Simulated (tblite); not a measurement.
# GFN2-xTB run of C2H6BBrO (SMILES COB(C)Br)

Aim: the energy change on altering one bond length of C2H6BBrO at GFN2-xTB, from 2 runs. 

Program for the calculation: tblite 0.8.0.

31 further runs of the same task are left out: 31 set aside as unsound or not needed.

## (1) The system as given

The species is C2H6BBrO (11 atoms), meant as a singlet with charge 0. As SMILES, `COB(C)Br`. The coordinates come from a PBE0-D4/def2-TZVP relaxation. This is one conformer, not always the lowest.

Bond lengths: C1–O2 1.413 Å, O2–B3 1.336 Å, B3–C4 1.558 Å, B3–Br5 1.959 Å, C1–H6 1.091 Å, C1–H7 1.091 Å, C1–H8 1.091 Å, C4–H9 1.091 Å, C4–H10 1.094 Å, C4–H11 1.094 Å. Some angles: C1–O2–B3 127.9°, O2–B3–C4 121.0°, O2–B3–Br5 120.7°, C4–B3–Br5 118.3°, O2–C1–H6 108.2°, O2–C1–H7 111.7°, O2–C1–H8 108.5°, B3–C4–H9 111.8°, B3–C4–H10 110.6°, B3–C4–H11 110.4°.

## (2) Energy and forces at GFN2-xTB

File geom.xyz:

```xyz
11

C     -1.617200     0.834200     0.726000
O     -0.461300     0.025100     0.641500
B      0.386500    -0.088500    -0.384200
C      1.615700    -1.042100    -0.306600
Br     0.111900     0.940500    -2.028800
H     -1.537100     1.448700     1.623700
H     -1.726100     1.473700    -0.151000
H     -2.489300     0.184600     0.816700
H      1.679300    -1.543000     0.660800
H      2.543300    -0.490600    -0.483700
H      1.559700    -1.800000    -1.093700
```

File run.py:

```python
import json
import numpy as np
from ase.io import read
from tblite.ase import TBLite
from ase.units import kcal, mol as mol_
from ase.units import Debye

system = read("geom.xyz")
start = system.get_positions()

system.calc = TBLite(
    method="GFN2-xTB",
    multiplicity=1,
    accuracy=0.1,
    spin_polarization=1.0,
)
print(f"Energy: {system.get_potential_energy() / (kcal / mol_):.6f} kcal/mol")
print(f"Dipole: {np.linalg.norm(system.get_dipole_moment()) / Debye:.4f} D")
for a, q in zip(system, system.get_charges()):
    print(f"{a.symbol}{a.index + 1} {q:+.4f}")
print("Forces (eV/angstrom):")
for a, F in zip(system, system.get_forces()):
    print(f"{a.symbol:<2} {F[0]:11.6f} {F[1]:11.6f} {F[2]:11.6f}")
json.dump(dict(energy=system.get_potential_energy(), forces=system.get_forces().tolist(), dipole=system.get_dipole_moment().tolist(), charges=system.get_charges().tolist(),
               symbols=system.get_chemical_symbols(), start=start.tolist(), final=system.positions.tolist()), open("results.json", "w"))
```

Started as:

```
$ python run.py
```

Standard output:

```text
------------------------------------------------------------
  cycle        total energy    energy error   density error
------------------------------------------------------------
      1     -16.57377306030  -1.6715734E+01   1.6235780E-01
      2     -16.73893064217  -1.6515758E-01   1.1503328E-01
      3     -16.77323731811  -3.4306676E-02   5.7942080E-02
      4     -16.78878667606  -1.5549358E-02   3.2009414E-02
      5     -16.79974488910  -1.0958213E-02   1.5849197E-02
      6     -16.80051196067  -7.6707157E-04   8.8297061E-03
      7     -16.80075534776  -2.4338710E-04   4.6744296E-03
      8     -16.80082967853  -7.4330770E-05   2.1004822E-03
      9     -16.80084266964  -1.2991110E-05   1.2440529E-03
     10     -16.80085936411  -1.6694469E-05   1.5776094E-04
     11     -16.80085954608  -1.8196299E-07   1.2003157E-04
     12     -16.80085977927  -2.3319294E-07   3.7401763E-05
     13     -16.80085976767   1.1600953E-08   2.8156629E-05
     14     -16.80085978330  -1.5626988E-08   5.4768786E-06
     15     -16.80085978378  -4.8191851E-10   1.7943076E-06
------------------------------------------------------------

 total:                                   0.005 sec
Energy: -10542.698684 kcal/mol
Dipole: 4.1590 D
C1 +0.0339
O2 -0.3091
B3 +0.4163
C4 -0.1949
Br5 -0.2850
H6 +0.0593
H7 +0.0619
H8 +0.0588
H9 +0.0445
H10 +0.0570
H11 +0.0572
Forces (eV/angstrom):
C     0.111497   -0.111847    0.073046
O     0.368186    0.071982   -0.705674
B    -0.936140    0.556929    0.273025
C     0.303353   -0.230988   -0.021193
Br    0.059218   -0.231699    0.376806
H     0.023790    0.009620    0.002595
H    -0.038243    0.043751   -0.025387
H     0.005615   -0.024517   -0.014885
H     0.083993    0.027793   -0.188385
H    -0.045441   -0.129152    0.081087
H     0.064172    0.018129    0.148964
```

Wall time 0.42 s (1 thread of Intel Xeon 6975P-C (Granite Rapids), shared host); peak memory 0.087 GiB.

## (3) The distorted shape at the same level

File xtb_job.py:

```python
import json
import numpy as np
from tblite.interface import Calculator

symbols = ["C", "O", "B", "C", "Br", "H", "H", "H", "H", "H", "H"]
numbers = np.array([6, 8, 5, 6, 35, 1, 1, 1, 1, 1, 1])
positions = np.array([
    [-1.626738, 0.909322, 0.580915],
    [-0.470838, 0.100222, 0.496415],
    [0.376962, -0.013378, -0.529285],
    [1.606162, -0.966978, -0.451685],
    [0.102362, 1.015622, -2.173885],
    [-1.546638, 1.523822, 1.478615],
    [-1.735638, 1.548822, -0.296085],
    [-2.498838, 0.259722, 0.671615],
    [1.679300, -1.543000, 0.660800],
    [2.533762, -0.415478, -0.628785],
    [1.550162, -1.724878, -1.238785],
]) / 0.529177210903

xtb = Calculator("GFN2-xTB", numbers, positions, charge=0, uhf=0)
xtb.set("verbosity", 0)
xtb.set("accuracy", 0.1)
xtb.add("spin-polarization", 1.0)
res = xtb.singlepoint()

print(f"Energy: {res.get('energy') * 27.211386:.8f} eV")
eps = np.atleast_2d(res.get("orbital-energies")) * 27.211386
occ = np.atleast_2d(res.get("orbital-occupations"))
filled = occ.sum(axis=0) if eps.shape[0] == 1 else occ[0]
homo = np.nonzero(filled > 0.5)[0].max()
print(f"HOMO {eps[0, homo]:.4f} eV")
if homo + 1 < eps.shape[1]:
    print(f"LUMO {eps[0, homo + 1]:.4f} eV, gap {eps[0, homo + 1] - eps[0, homo]:.4f} eV")
mu = res.get("dipole") * 2.541746
print(f"Dipole moment: {np.linalg.norm(mu):.4f} D, components " + " ".join(f"{c:.4f}" for c in mu))
q = res.get("charges")
g = res.get("gradient")
print("atom     charge      dE/dx        dE/dy        dE/dz   (Eh/bohr)")
for i, s in enumerate(symbols):
    print(f"{s:<2}{i + 1:<3} {q[i]:9.4f} {g[i, 0]:12.7f} {g[i, 1]:12.7f} {g[i, 2]:12.7f}")
print(f"gradient norm {np.linalg.norm(g):.6f} Eh/bohr")
out = {k: np.asarray(res.get(k)).tolist() for k in ("energy", "gradient", "charges", "dipole", "orbital-energies", "orbital-occupations")}
out.update(symbols=symbols, positions=(positions * 0.529177210903).tolist())
json.dump(out, open("results.json", "w"))
```

Started as:

```
$ python xtb_job.py
```

Standard output:

```text
Energy: -456.84184780 eV
HOMO -11.0297 eV
LUMO -5.9013 eV, gap 5.1284 eV
Dipole moment: 4.0286 D, components -0.3873 -1.5919 3.6805
atom     charge      dE/dx        dE/dy        dE/dz   (Eh/bohr)
C 1      0.0339   -0.0021038    0.0021233   -0.0013996
O 2     -0.3081   -0.0070945   -0.0016258    0.0140825
B 3      0.4154    0.0173633   -0.0086940   -0.0085066
C 4     -0.1795   -0.0081420    0.0269813   -0.0440202
Br5     -0.2823   -0.0017250    0.0051550   -0.0077671
H 6      0.0597   -0.0004337   -0.0002043   -0.0000538
H 7      0.0619    0.0008182   -0.0009122    0.0004955
H 8      0.0591   -0.0000759    0.0004589    0.0002802
H 9      0.0202    0.0017624   -0.0286709    0.0583133
H 10     0.0597    0.0011438    0.0044834   -0.0048817
H 11     0.0598   -0.0015128    0.0009052   -0.0065425
gradient norm 0.088615 Eh/bohr
```

Wall time 0.1 s (1 thread of Intel Xeon 6975P-C (Granite Rapids), shared host).

## (4) Summary of results

Level: GFN2-xTB.

```
                                                         quantity         value
                                        first shape: total energy  -16.80086 Eh
                                       first shape: dipole moment        4.16 D
                            first shape: largest force on an atom    1.123 eV/Å
                                    distorted shape: total energy  -16.78863 Eh
                                   distorted shape: dipole moment        4.03 D
                                     distorted shape: HOMO energy     -11.03 eV
                                     distorted shape: LUMO energy      -5.90 eV
                                   distorted shape: HOMO–LUMO gap       5.13 eV
                        distorted shape: largest force on an atom    3.343 eV/Å
energy change with the C4–H9 bond stretched from 1.091 to 1.255 Å      0.333 eV
```

**Reading.** With the C4–H9 bond stretched from 1.091 to 1.255 Å the energy rises by 0.33 eV (32.1 kJ/mol). The first shape isn't relaxed at this level, so the change isn't measured from a minimum. The largest force (first shape) is 1.12 eV/Å: the shape isn't a stationary point for this species at this level.
